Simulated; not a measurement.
**AgOsO3: a trial structure relaxed**

Aim: relax a trial structure of AgOsO3 and see where it ends.

Method: DFT PBE, scalar-relativistic, plane waves, PAW.

1 further run of the same task is left out (it didn't finish). Runs told in other sessions of the task aren't counted.

### Step 1. The system as given

It takes space group P6_3/mmc (No. 194, hexagonal). The conventional cell has a = 5.463 Å, b = 5.463 Å, c = 4.589 Å, α = 90.00°, β = 90.00°, γ = 120.00°. Ag (site symmetry -6m2) is surrounded by 12 O at 2.73 to 2.78 Å. Around Os (site symmetry -3m) lie 6 O at 1.95 Å. Around O (site symmetry mm2) lie 2 Os at 1.95 Å and 4 Ag at 2.73 to 2.78 Å.

As a file:

```
Ag Os O
1.0
     5.46331    0.00000    0.00000
    -2.73166    4.73137    0.00000
     0.00000    0.00000    4.58918
Ag Os O
2 2 6
Direct
  0.33333 0.66667 0.75000
  0.66667 0.33333 0.25000
  0.00000 0.00000 0.00000
  0.00000 0.00000 0.50000
  0.83333 0.66667 0.75000
  0.33333 0.16667 0.75000
  0.83333 0.16667 0.75000
  0.16667 0.33333 0.25000
  0.66667 0.83333 0.25000
  0.16667 0.83333 0.25000
```

The cell is invented: perovskite family, AX3 layers stacked AB|A (P6_3/mmc, No. 194). Its size is a rough estimate.

### Step 2. The guess as it stands, on a coarse mesh

File input.yaml:

```yaml
crystal:
  lattice:
    - [5.463315, 0.0, 0.0]
    - [-2.7316575, 4.73136958, 0.0]
    - [0.0, 0.0, 4.5891846]
  atoms:
    - { symbol: Ag, position: [0.33333333, 0.66666667, 0.75] }
    - { symbol: Ag, position: [0.66666667, 0.33333333, 0.25] }
    - { symbol: Os, position: [0.0, 0.0, 0.0], spin: 1.0 }
    - { symbol: Os, position: [0.0, 0.0, 0.5], spin: 1.0 }
    - { symbol: O, position: [0.83333333, 0.66666667, 0.75] }
    - { symbol: O, position: [0.33333333, 0.16666667, 0.75] }
    - { symbol: O, position: [0.83333333, 0.16666667, 0.75] }
    - { symbol: O, position: [0.16666667, 0.33333333, 0.25] }
    - { symbol: O, position: [0.66666667, 0.83333333, 0.25] }
    - { symbol: O, position: [0.16666667, 0.83333333, 0.25] }
basis:
  ecutwfc: 420
kpoints:
  mp_grid: { grid: [6, 6, 4] }
hamiltonian:
  xc: pbe
scf:
  occupations: { method: gaussian, width: 0.1 }
  lower_state_search: "off"
output:
  forces: true
  stress: true
  eigenvalues: true
  populations: true
magnetization:
  spin_polarized: true
```

Started as:

```sh
dft run input.yaml --threads 1 --pin off --max-ram 2560MiB --backend cpu --events-out ev --progress --plain --runs-dir out
```

Log, cut to the lines that bear on the results:

```text
Warning: RAYON_NUM_THREADS=1 ignored (pool sized by the plan → 1); use --threads N
[...]
Pseudopotentials: kind: paw
Pseudopotential: Ag, paw, valence charge 19, recommended cutoff 420 eV (normal), Ag.paw
Pseudopotential: Os, paw, valence charge 16, recommended cutoff 420 eV (normal), Os.paw
Pseudopotential: O, paw, valence charge 6, recommended cutoff 420 eV (normal), O.paw
Functional definition: PBE
[...]
Crystal: 10 atoms, lattice volume = 118.626 Å³
Basis set: ecut = 420 eV, 2301 PW (Γ), exchange–correlation on 80×80×64 points (8 copies of the dense FFT grid, shifted against one another)
Bands: 65, of which v1, the nominal top of the filled ones, is band 53 counted from 1 (52 counted from 0)
Symmetry: 24 space group operations
Space group: P63/mmc (ITA 194), of the structure as read, at distance tolerance 4.9e-5 Å
Magnetic group: BNS 194.263 (UNI 1493), of the structure as read, at distance tolerance 4.9e-5 Å
k-points: 21 of 144
[...]
Starting moments: Σ|m| = 2 μB on 2 of 10 sites
[...]
SCF iter   1: F=—  HF=-41343.407161 eV  |F-HF|=—  |Δ(HF+E_count)|=         —  Δρ=4.65e-2 (↑4.65e-2 ↓4.64e-2)  dr2=7.64e0  dr2_m=3.31e-1  M=1.913 μB ∫|m|=1.917 μB  β_m=0.30  ethr=3.10e-3  ⟨swp⟩=5.6  Hψ=9133  notcnv=0  defer=77
[...]
spin=Collinear: Kerker preconditioning applied to the charge; magnetization (m = ρ↑ − ρ↓) channel mixes plain (no charge-response kernel on spin).
[...]
SCF converged after 14 iterations
Magnetization: 3.4975 μB (54.7487 up, 51.2513 down)
Absolute magnetization: 3.5175 μB (∫|ρ↑−ρ↓|, with the PAW one-centre terms)
Spin contamination: 0.0097 ħ² per cell (⟨S²⟩ above its minimum at these occupations)
[...]
Free energy (F): -41341.443544 eV
[...]
E sigma→0 (E₀):  -41341.439529 eV
Entropy (-TS):   -0.008030 eV (-0.803 meV/atom)
Fermi energy:    13.032832 eV
[...]
--- Forces (eV/Å), atoms counted from 1 ---
  atom   1  Ag     0.00000000    -0.00000000     0.00000000
  atom   2  Ag     0.00000000     0.00000000     0.00000000
  atom   3  Os     0.00000000     0.00000000    -0.00000000
  atom   4  Os     0.00000000     0.00000000     0.00000000
  atom   5  O     -0.00000000    -0.68555422     0.00000000
  atom   6  O      0.59370737     0.34277711     0.00000000
  atom   7  O     -0.59370737     0.34277711     0.00000000
  atom   8  O     -0.00000000     0.68555422     0.00000000
[...]
--- Stress (GPa, compression-positive) ---
       14.152796       0.000000       0.000000
        0.000000      14.152796       0.000000
        0.000000       0.000000      51.528491
  P = ⅓ Tr σ = 26.6114 GPa (266.114 kbar)
--- Band table (eV; the first three rows and the last of 42) ---
[...]
--- Löwdin populations: 10 sites ---
  site symbol       q [e]    m [muB]
     0     Ag     18.2850     0.0566
     1     Ag     18.2850     0.0566
     2     Os     14.4178     1.1926
     3     Os     14.4178     1.1926
     4      O      6.6863     0.1595
     5      O      6.6863     0.1595
     6      O      6.6863     0.1595
     7      O      6.6863     0.1595
     8      O      6.6863     0.1595
     9      O      6.6863     0.1595
  spilling = 0.004498 (of n_electrons = 106.000000)
```

It took 55 s on 1 thread of Intel Xeon at 2.50GHz (Skylake/Cascade Lake), shared host; peak memory 0.57 GiB.

Per atom:

| atom | moment in the atom's sphere (μB) | Löwdin electrons |
| --- | --- | --- |
| Ag1 | 0.04 | 18.29 |
| Ag2 | 0.04 | 18.29 |
| Os3 | 0.80 | 14.42 |
| Os4 | 0.80 | 14.42 |
| O5 | 0.13 | 6.69 |
| O6 | 0.13 | 6.69 |
| O7 | 0.13 | 6.69 |
| O8 | 0.13 | 6.69 |
| O9 | 0.13 | 6.69 |
| O10 | 0.13 | 6.69 |

The Löwdin counts miss 0.48 of the 106 electrons, which the atomic orbitals do not span, so they are no charges.

Read-out: pressure 26.6 GPa, largest force 0.69 eV/Å, gap on this mesh none (metal). A guess like this is first relaxed loosely on the coarse mesh.

### Step 3. Coarse relaxation

input.yaml, as its differences from that of step 2:

```diff
@@ -32 +32,6 @@
   spin_polarized: true
+relax:
+  adjacent_minimum: "off"
+  f_tol: 0.04
+  max_steps: 70
+  cell: { stress_tol: 0.4 }
```

Started as:

```sh
dft run input.yaml --threads 1 --pin off --max-ram 2560MiB --backend cpu --events-out ev --progress --plain --runs-dir out
```

Log:

```text
Warning: RAYON_NUM_THREADS=1 ignored (pool sized by the plan → 1); use --threads N
Engine: dft, x86_64-unknown-linux-gnu
[... 5 set-up lines as earlier in the session ...]
  parameter kappa = 0.804
  parameter beta = 0.06672455060314922
  exchange = pbe_x(kappa = kappa, mu = beta*pi^2/3)
  correlation = pbe_c(beta = beta)
Crystal: 10 atoms, lattice volume = 118.626 Å³
Basis set: ecut = 420 eV, 2301 PW (Γ), exchange–correlation on 80×80×64 points (8 copies of the dense FFT grid, shifted against one another)
Bands: 65, of which v1, the nominal top of the filled ones, is band 53 counted from 1 (52 counted from 0)
[... 2 set-up lines as earlier in the session ...]
Magnetic group: BNS 194.263 (UNI 1493), of the structure as read, at distance tolerance 4.9e-5 Å
k-points: 21 of 144
Non-local potential: Ag, projectors of the file, l = 0: 3, l = 1: 2, l = 2: 2, l = 3: 1
Non-local potential: Os, projectors of the file, l = 0: 3, l = 1: 2, l = 2: 2, l = 3: 1
Non-local potential: O, projectors of the file, l = 0: 2, l = 1: 2, l = 2: 1
PAW form: soft (Blöchl's): semilocal exchange-correlation on the pseudo side does not see the compensation charge
PAW one-centre angular grid: Ag, 590 points (default); XC on 64 Gauss nodes
PAW one-centre angular grid: Os, 590 points (default); XC on 64 Gauss nodes
PAW one-centre angular grid: O, 110 points (default); XC on 64 Gauss nodes
Initial density: superposition of atomic densities (chi_scale 0.1, normalization cell, long waves kept (reshape's long-wave potential 0.04 eV rms))
Starting moments: Σ|m| = 2 μB on 2 of 10 sites
Initial wavefunctions: pseudopotential atomic-orbital guess
Functional: x = pbe(κ = 0.804, μ = 0.2195149727645171), c = pbe(β = 0.06672455060314922)
SCF iter   1: F=—  HF=-41343.407167 eV  |F-HF|=—  |Δ(HF+E_count)|=         —  Δρ=4.65e-2 (↑4.65e-2 ↓4.64e-2)  dr2=7.64e0  dr2_m=3.31e-1  M=1.913 μB ∫|m|=1.917 μB  β_m=0.30  ethr=3.10e-3  ⟨swp⟩=5.6  Hψ=9133  notcnv=0  defer=77
preconditioner: auto → Kerker (q_TF=auto, 2.678 Å⁻¹)  [metal: Δε(μ)=0.017 eV  Ē_g=11.301 eV  σ=0.100 eV  W_gap=0.09  n_scr=44 (ndim 8)  ℏωp=29.3 eV  f_vac=0.000  D(μ)=12.30/eV (n_scr^D=162)]
spin=Collinear: Kerker preconditioning applied to the charge; magnetization (m = ρ↑ − ρ↓) channel mixes plain (no charge-response kernel on spin).
SCF iter   2: F=—  HF=-41342.043964 eV  |F-HF|=—  |Δ(HF+E_count)|=    1.36e0  Δρ=3.01e-2 (↑3.00e-2 ↓3.01e-2)  dr2=3.20e0  dr2_m=1.86e-1  M=2.162 μB ∫|m|=2.165 μB  β_m=0.30  ethr=3.10e-3  ⟨swp⟩=2.0  Hψ=4303  notcnv=0  defer=127
SCF iter   3: F=—  HF=-41341.285472 eV  |F-HF|=—  |Δ(HF+E_count)|=   7.58e-1  Δρ=1.45e-2 (↑1.41e-2 ↓1.45e-2)  dr2=2.31e-1  dr2_m=1.06e-1  M=2.230 μB ∫|m|=2.233 μB  β_m=0.30  ethr=3.02e-3  ⟨swp⟩=3.0  Hψ=4507  notcnv=0  defer=129
SCF iter   4: F=—  HF=-41341.306074 eV  |F-HF|=—  |Δ(HF+E_count)|=   2.06e-2  Δρ=9.88e-3 (↑9.88e-3 ↓9.46e-3)  dr2=1.00e-1  dr2_m=8.09e-2  M=2.503 μB ∫|m|=2.507 μB  β_m=1.00  ethr=2.18e-4  ⟨swp⟩=2.0  Hψ=5126  notcnv=0  defer=129
SCF iter   5: F=—  HF=-41341.378235 eV  |F-HF|=—  |Δ(HF+E_count)|=   7.22e-2  Δρ=9.61e-3 (↑8.13e-3 ↓9.61e-3)  dr2=7.60e-2  dr2_m=6.88e-2  M=3.170 μB ∫|m|=3.176 μB  β_m=1.00  ethr=9.48e-5  ⟨swp⟩=2.0  Hψ=5052  notcnv=0  defer=129
SCF iter   6: F=—  HF=-41341.431833 eV  |F-HF|=—  |Δ(HF+E_count)|=   5.36e-2  Δρ=7.17e-3 (↑5.19e-3 ↓7.17e-3)  dr2=1.19e-1  dr2_m=1.87e-2  M=3.479 μB ∫|m|=3.491 μB  β_m=1.00  ethr=7.17e-5  ⟨swp⟩=2.0  Hψ=4004  notcnv=0  defer=129
SCF iter   7: F=—  HF=-41341.466243 eV  |F-HF|=—  |Δ(HF+E_count)|=   3.44e-2  Δρ=6.22e-3 (↑5.34e-3 ↓6.22e-3)  dr2=2.04e-1  dr2_m=7.41e-4  M=3.500 μB ∫|m|=3.516 μB  β_m=1.00  ethr=7.17e-5  ⟨swp⟩=1.0  Hψ=2600  notcnv=0  defer=129
SCF iter   8: F=—  HF=-41341.435829 eV  |F-HF|=—  |Δ(HF+E_count)|=   3.04e-2  Δρ=2.05e-3 (↑1.98e-3 ↓2.05e-3)  dr2=1.51e-2  dr2_m=6.28e-4  M=3.494 μB ∫|m|=3.512 μB  β_m=0.30  ethr=7.17e-5  ⟨swp⟩=2.0  Hψ=4340  notcnv=0  defer=129
Mixer restart at iter 8: flushing history
spin-set hold released at iteration 8 (site moments contracting): the magnetisation degrees of freedom join the quasi-Newton model from the next iteration; the mixer history was flushed
SCF iter   9: F=—  HF=-41341.438619 eV  |F-HF|=—  |Δ(HF+E_count)|=   2.79e-3  Δρ=1.46e-3 (↑1.46e-3 ↓1.37e-3)  dr2=7.25e-3  dr2_m=3.69e-4  M=3.496 μB ∫|m|=3.514 μB  β_m=0.57  ethr=1.42e-5  ⟨swp⟩=1.0  Hψ=3111  notcnv=0  defer=130
SCF iter  10: F=—  HF=-41341.443259 eV  |F-HF|=—  |Δ(HF+E_count)|=   4.64e-3  Δρ=6.59e-4 (↑5.47e-4 ↓6.59e-4)  dr2=1.50e-3  dr2_m=8.52e-5  M=3.497 μB ∫|m|=3.516 μB  β_m=0.69  ethr=6.84e-6  ⟨swp⟩=2.4  Hψ=4117  notcnv=0  defer=130
SCF iter  11: F=—  HF=-41341.443612 eV  |F-HF|=—  |Δ(HF+E_count)|=   3.53e-4  Δρ=2.24e-4 (↑2.24e-4 ↓1.69e-4)  dr2=2.59e-4  dr2_m=3.96e-6  M=3.498 μB ∫|m|=3.516 μB  β_m=0.75  ethr=1.42e-6  ⟨swp⟩=2.4  Hψ=4363  notcnv=0  defer=130
SCF iter  12: F=—  HF=-41341.443625 eV  |F-HF|=—  |Δ(HF+E_count)|=   1.28e-5  Δρ=7.75e-5 (↑6.23e-5 ↓7.75e-5)  dr2=2.28e-5  dr2_m=3.92e-7  M=3.498 μB ∫|m|=3.516 μB  β_m=0.82  ethr=2.45e-7  ⟨swp⟩=2.0  Hψ=3278  notcnv=0  defer=130
SCF iter  13: F=—  HF=-41341.443543 eV  |F-HF|=—  |Δ(HF+E_count)|=   8.18e-5  Δρ=1.72e-5 (↑1.72e-5 ↓1.54e-5)  dr2=5.69e-7  dr2_m=1.27e-7  M=3.497 μB ∫|m|=3.516 μB  β_m=0.91  ethr=2.16e-8  ⟨swp⟩=2.0  Hψ=4656  notcnv=0  defer=130
SCF iter  14: F=-41341.443544 eV  HF=-41341.443544 eV  |F-HF|=2.30e-9  |Δ(HF+E_count)|=   4.12e-7  Δρ=5.42e-6 (↑3.26e-6 ↓5.42e-6)  dr2=7.63e-8  dr2_m=3.84e-9  M=3.497 μB ∫|m|=3.516 μB  ethr=9.43e-11  ⟨swp⟩=8.4  Hψ=11820  notcnv=0
SCF 1 converged in 14 iterations: F = -41341.443544 eV  dr2 = 7.63e-8
relax step   1: F+E_penalty+E_count = -41341.44354389 eV  Δ(F+E_penalty+E_count) = +0.000e0 eV  max|allowed force component| = 6.856e-1 eV/Å  Δτ_max = 0.0000 Å  P = +26.611 GPa  Ω = 118.626 Å³  (14 SCF iters, dr2 threshold 1.00e-7 eV, accepted)
[... from here on, the SCF cycles and remarks between the steps are left out ...]
relax step   2: F+E_penalty+E_count = -41342.99375895 eV  Δ(F+E_penalty+E_count) = -1.550e0 eV  max|allowed force component| = 1.144e0 eV/Å  Δτ_max = 0.0186 Å  P = +8.323 GPa  Ω = 127.060 Å³  energy of the carried Pulay correction = -3.258e-2 eV  (24 SCF iters, dr2 threshold 1.00e-6 eV, accepted)
relax step   3: F+E_penalty+E_count = -41343.88363430 eV  Δ(F+E_penalty+E_count) = -8.899e-1 eV  max|allowed force component| = 7.335e-1 eV/Å  Δτ_max = 0.0359 Å  P = +1.728 GPa  Ω = 132.015 Å³  energy of the carried Pulay correction = -5.070e-2 eV  (11 SCF iters, dr2 threshold 1.00e-6 eV, accepted)
relax step   4: F+E_penalty+E_count = -41344.05605124 eV  Δ(F+E_penalty+E_count) = -1.724e-1 eV  max|allowed force component| = 1.989e-1 eV/Å  Δτ_max = 0.0389 Å  P = -0.551 GPa  Ω = 136.385 Å³  energy of the carried Pulay correction = -6.611e-2 eV  (9 SCF iters, dr2 threshold 1.00e-6 eV, accepted)
relax step   5: F+E_penalty+E_count = -41344.05972359 eV  Δ(F+E_penalty+E_count) = -3.672e-3 eV  max|allowed force component| = 5.978e-2 eV/Å  Δτ_max = 0.0068 Å  P = -0.501 GPa  Ω = 136.839 Å³  energy of the carried Pulay correction = -6.768e-2 eV  (8 SCF iters, dr2 threshold 1.00e-6 eV, accepted)
relax step   6: F+E_penalty+E_count = -41344.06134562 eV  Δ(F+E_penalty+E_count) = -1.622e-3 eV  max|allowed force component| = 1.636e-2 eV/Å  Δτ_max = 0.0000 Å  P = -0.140 GPa  Ω = 136.548 Å³  energy of the carried Pulay correction = -6.667e-2 eV  (7 SCF iters, dr2 threshold 6.58e-7 eV, accepted)
relax step   7: F+E_penalty+E_count = -41344.27804871 eV  Δ(F+E_penalty+E_count) = -2.167e-1 eV  max|allowed force component| = 1.112e-2 eV/Å  Δτ_max = 0.0000 Å  P = +1.972 GPa  Ω = 136.548 Å³  stress off target by 3.99e0 GPa  SCF on the basis re-selected at this cell (its energy is not comparable with the rows above)  (8 SCF iters)
relax step   8: F+E_penalty+E_count = -41344.28914901 eV  Δ(F+E_penalty+E_count) = -1.110e-2 eV  max|allowed force component| = 4.186e-2 eV/Å  Δτ_max = 0.0129 Å  P = -0.147 GPa  Ω = 139.548 Å³  energy of the carried Pulay correction = -1.133e-2 eV  (8 SCF iters, dr2 threshold 1.00e-6 eV, accepted)
relax step   9: F+E_penalty+E_count = -41344.28855380 eV  Δ(F+E_penalty+E_count) = +5.952e-4 eV  max|allowed force component| = 2.470e-3 eV/Å  Δτ_max = 0.0024 Å  P = +0.002 GPa  Ω = 139.765 Å³  energy of the carried Pulay correction = -1.226e-2 eV  (8 SCF iters, dr2 threshold 1.09e-7 eV, accepted)
relax step  10: F+E_penalty+E_count = -41344.30094937 eV  Δ(F+E_penalty+E_count) = -1.240e-2 eV  max|allowed force component| = 2.145e-3 eV/Å  Δτ_max = 0.0000 Å  P = +0.019 GPa  Ω = 139.765 Å³  stress off target by 4.20e-2 GPa  SCF on the basis re-selected at this cell (its energy is not comparable with the rows above)  (5 SCF iters)
basis re-selected at this cell: Δ(F+E_penalty+E_count) = -1.240e-2 eV, ΔP = +0.017 GPa vs the last step (what re-selecting the basis moved, of the pressure what is left beyond the Pulay correction that the steps carried, after the strain that the cell walked since its last selection, with what the two solves' SCF thresholds leave and, on support functions, any second-order correction that the steps lacked; it is no measure of the basis error at this ecutwfc). This SCF's stress stands 4.20e-2 GPa from its target on what of the cell is left free (relax.cell.stress_tol is 4.00e-1 GPa) and its largest allowed force component is 2.14e-3 eV/Å (relax.f_tol is 4.00e-2 eV/Å): within both
SCF converged after 5 iterations
Magnetization: -0.0000 μB (53.0000 up, 53.0000 down)
Absolute magnetization: 0.0000 μB (∫|ρ↑−ρ↓|, with the PAW one-centre terms)
Spin contamination: 0.0000 ħ² per cell (⟨S²⟩ above its minimum at these occupations)
Per-site moments (μB) at R_I (Å): [(5.896891230320502e-10, 1.1480781251563044), (5.896891748638744e-10, 1.1480781251563044), (-1.1738690426650655e-6, 0.8161986868744869), (-1.1738690426636942e-6, 0.8161986868744872), (-2.584005961357476e-7, 0.816198686874487), (-2.5840059620773624e-7, 0.8161986868744872), (-2.5840059622841787e-7, 0.8161986868744869), (-2.5840059618603763e-7, 0.8161986868744873), (-2.5840059637175855e-7, 0.8161986868744872), (-2.5840059626678057e-7, 0.8161986868744872)]
Free energy (F): -41344.300949 eV
Harris-Foulkes:  -41344.300949 eV  (|F-HF|=1.65e-9)
Internal energy: -41344.274663 eV  (E = F + TS)
E sigma→0 (E₀):  -41344.287806 eV
Entropy (-TS):   -0.026287 eV (-2.629 meV/atom)
Fermi energy:    10.349308 eV
--- Per-component energies (eV) ---
  E_band       = -1289.730009
  E_kinetic    = 3214.595980
  E_local      = -11204.964134  (includes V_loc(G=0)·N_el)
  E_nonlocal   = 455.678213
  E_hartree    = 4646.942276
  E_xc         = -1332.644357
  E_vxc        = -1584.678700  (∫ρ·V_xc dr)
  E_paw        = -26780.786768  (= ΣΔE_a)
  E_vpaw       = -1464.262933  (= ΣTr[D̂ρ^β])
  E_aug_tail   = 0.014988  (compensation charges beyond the density's cutoff)
  E_ewald      = -10343.110861
  E_smearing   = -0.026287  (= −TS)
  E_closure    = 0.000000  (closes the sum)
  Σ components = -41344.300949   (vs F -41344.300949, Δ=0.00e0)
--- Forces (eV/Å), atoms counted from 1 ---
  atom   1  Ag     0.00000000     0.00000000     0.00000000
  atom   2  Ag     0.00000000    -0.00000000     0.00000000
  atom   3  Os     0.00000000     0.00000000    -0.00000000
  atom   4  Os     0.00000000     0.00000000     0.00000000
  atom   5  O     -0.00000000     0.00214456     0.00000000
  atom   6  O     -0.00185724    -0.00107228     0.00000000
  atom   7  O      0.00185724    -0.00107228     0.00000000
  atom   8  O      0.00000000    -0.00214456     0.00000000
  atom   9  O      0.00185724     0.00107228     0.00000000
  atom  10  O     -0.00185724     0.00107228     0.00000000
  max |Σ_I F_I| component: 1.02e-17 eV/Å
--- Stress (GPa, compression-positive) ---
        0.042046       0.000000       0.000000
        0.000000       0.042046       0.000000
        0.000000       0.000000      -0.026098
  P = ⅓ Tr σ = 0.0193 GPa (0.193 kbar)
--- Band table (eV; the first three rows and the last of 42) ---
  k-point 0 ↑: bands = ["-80.0414", "-80.0414", "-77.3257", "-77.2677", "-43.5956", "-43.5950", "-43.5804", "-43.5804", "-43.5800", "-43.5800", "-37.5030", "-36.6573", "-36.6573", "-36.5933", "-36.5319", "-36.5319", "-9.7616", "-8.7121", "-8.7121", "-8.1025", "-7.7741", "-7.7741", "1.6816", "3.1252", "3.1252", "3.3342", "3.7042", "3.7042", "5.4415", "5.9209", "5.9209", "6.1146", "6.1146", "6.1783", "6.1783", "7.3008", "7.3008", "7.3667", "7.3730", "7.3730", "7.4718", "7.5162", "7.5162", "7.6888", "7.8016", "7.8016", "7.9053", "8.1504", "8.1504", "8.4464", "8.4612", "9.0829", "9.0829", "10.8619", "10.9915", "10.9915", "12.0235", "12.7841", "14.7353", "14.7353", "14.9216", "14.9216", "16.8261", "18.7790", "18.7790"]
[... 3 lines left out ...]
--- Relaxed structure (8 steps of the walk, 8 accepted, 2 SCFs on fresh bases) ---
  F+E_penalty+E_count = -41344.30094937 eV   max|allowed force component| = 2.145e-3 eV/Å   (the final SCF, on the basis selected at the relaxed cell)
  cell:  # Å, volume = 139.7647 Å³
    - [5.561462296715866, 0.0, 0.0]
    - [-2.780731148357933, 4.816367631145289, 0.0]
    - [0.0, 0.0, 5.217818006872714]
  atoms:
    - { symbol: Ag, position: [0.33333333333333337, 0.6666666666666667, 0.7500000000000001] }
    - { symbol: Ag, position: [0.6666666666666667, 0.33333333333333337, 0.25] }
    - { symbol: Os, position: [-2.634124863578592e-19, -7.332143643673183e-19, 5.595561774778714e-35] }
    - { symbol: Os, position: [-2.6341248635785935e-19, -7.332143643673185e-19, 0.5] }
    - { symbol: O, position: [0.8455489421022577, 0.6910978842045152, 0.7500000000000001] }
    - { symbol: O, position: [0.3089021157954848, 0.1544510578977424, 0.7500000000000001] }
    - { symbol: O, position: [0.8455489421022577, 0.1544510578977424, 0.7500000000000001] }
    - { symbol: O, position: [0.1544510578977424, 0.3089021157954848, 0.25] }
    - { symbol: O, position: [0.6910978842045152, 0.8455489421022576, 0.25] }
    - { symbol: O, position: [0.15445105789774233, 0.8455489421022576, 0.25] }
--- Löwdin populations: 10 sites ---
  site symbol       q [e]    m [muB]
     0     Ag     18.2867     0.0000
     1     Ag     18.2867     0.0000
     2     Os     14.4812    -0.0000
     3     Os     14.4812    -0.0000
     4      O      6.6728    -0.0000
     5      O      6.6728    -0.0000
     6      O      6.6728    -0.0000
     7      O      6.6728    -0.0000
     8      O      6.6728    -0.0000
     9      O      6.6728    -0.0000
  spilling = 0.004030 (of n_electrons = 106.000000)
```

Wall time 9.1 min (1 thread of Intel Xeon at 2.50GHz (Skylake/Cascade Lake), shared host); peak memory 0.64 GiB.

The steps of the relaxation:

| step | E - E(step 1) (eV/cell) | largest force component (eV/Å) | pressure (GPa) | volume (Å³) |
| --- | --- | --- | --- | --- |
| 1 | 0.0000 | 0.6856 | 26.61 | 118.63 |
| 2 | -1.5502 | 1.1443 | 8.32 | 127.06 |
| 3 | -2.4401 | 0.7335 | 1.73 | 132.01 |
| 4 | -2.6125 | 0.1989 | -0.55 | 136.38 |
| 5 | -2.6162 | 0.0598 | -0.50 | 136.84 |
| 6 | -2.6178 | 0.0164 | -0.14 | 136.55 |
| 7 | -2.8345 | 0.0111 | 1.97 | 136.55 |
| 8 | -2.8456 | 0.0419 | -0.15 | 139.55 |
| 9 | -2.8450 | 0.0025 | 0.00 | 139.76 |
| 10 | -2.8574 | 0.0021 | 0.02 | 139.76 |

Step 1 is the start. Steps 7, 10 each repeat the geometry before them on a plane-wave basis chosen anew, so the energy can jump there without any move.

|  | before | after | change |
| --- | --- | --- | --- |
| a (Å) | 5.463 | 5.561 | +1.8 % |
| b (Å) | 5.463 | 5.561 | +1.8 % |
| c (Å) | 4.589 | 5.218 | +13.7 % |
| volume (Å³/atom) | 11.86 | 13.98 | +17.8 % |
| shortest distance (Å) | 1.950 | 1.979 | +1.5 % |
| space group (0.01 Å) | P6_3/mmc | P6_3/mmc | same |

The run keeps the 24 symmetry operations of the start, so it could not have lowered the symmetry.

Per atom:

| atom | Löwdin electrons |
| --- | --- |
| Ag1 | 18.29 |
| Ag2 | 18.29 |
| Os3 | 14.48 |
| Os4 | 14.48 |
| O5 | 6.67 |
| O6 | 6.67 |
| O7 | 6.67 |
| O8 | 6.67 |
| O9 | 6.67 |
| O10 | 6.67 |

The Löwdin counts miss 0.43 of the 106 electrons, which the atomic orbitals do not span, so they are no charges.

[end of part 1 of 2]
